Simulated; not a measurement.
# GaPN2: the cost of one run

Method: DFT PBE+D3(BJ), scalar-relativistic, plane waves, PAW.

4 further runs of the same task are left out: 4 set aside as unsound or not needed.

### Step 1. The system as given

It takes space group P3m1 (No. 156, trigonal). The conventional cell has a = 3.881 Å, b = 3.881 Å, c = 28.000 Å, α = 90.00°, β = 90.00°, γ = 120.00°. Around Ga (site symmetry 3m) lie 3 P at 2.28 Å. Around P (site symmetry 3m) lie 3 Ga at 2.28 Å.

Coordinates:

```
CELL_PARAMETERS angstrom
3.88121 0.00000 0.00000
-1.94060 3.36122 0.00000
0.00000 0.00000 28.00000
ATOMIC_POSITIONS crystal
Ga 0.33333 0.66667 0.50709
P 0.66667 0.33333 0.49291
```

This sheet was relaxed beforehand with the same method; its gap on the mesh is 1.76 eV.

### Step 2. Setting up the map

Atoms count from 1 in the order of the input.

N2 is moved over the surface cell; relaxed at each place: the height of the adsorbate's atoms; substrate rigid; the origin of the map has the adsorbate above Ga1.

- position of N3 along the first surface vector, from above Ga1: 6 values from 0.000 to 0.833, periodic
- position of N3 along the second surface vector, from above Ga1: 6 values from 0.000 to 0.833, periodic

Relaxed at each point: the height of the adsorbate's atoms; substrate rigid. Points are written as (first, second).

The two vectors of the plane (Å): (3.881, 0.000, 0.000); (-1.941, 3.361, 0.000).

### Step 3. Point (0/6, 0/6) of the map's two axes

input.yaml

```yaml
crystal:
  lattice:
    - [3.8812079347, 0.0, 0.0]
    - [-1.9406039674, 3.3612246689, 0.0]
    - [0.0, 0.0, 16.9968054313]
  atoms:
    - { symbol: Ga, position: [0.3333333333, 0.6666666667, 0.2586842245] }
    - { symbol: P, position: [0.6666666667, 0.3333333333, 0.2353383414] }
    - { symbol: "N", position: [0.3333333333, 0.6666666667, 0.3845902371] }
    - { symbol: "N", position: [0.3333333333, 0.6666666667, 0.449308281] }
basis:
  ecutwfc: 420
kpoints:
  mp_grid: { grid: [9, 9, 1] }
hamiltonian:
  xc: pbe
  pseudopotentials: { kind: paw, paw: { folder: soft_1 } }
  dispersion: d3bj
scf:
  occupations: { method: gaussian, width: 0.05 }
output:
  forces: true
  eigenvalues: true
  write_density: true
  write_potential: true
  elf: true
  volumetric_format: npy
relax:
  adjacent_minimum: "off"
  f_tol: 0.025
  max_steps: 16
  constraints: [{ sites: [0, 1] }, { sites: [2, 3], fix: xy }]
efield:
  axis: 3
  dipole_correction: true
  ramp_width: 0.04
```

Launch:

```sh
$ dft run input.yaml --threads 1 --pin off --max-ram 3072MiB --backend cpu --events-out ev --progress --plain --runs-dir out
```

What time and memory should one allow on 1 thread of Arm Neoverse V2, shared host?

About 47 s, with a peak of 0.39 GiB.
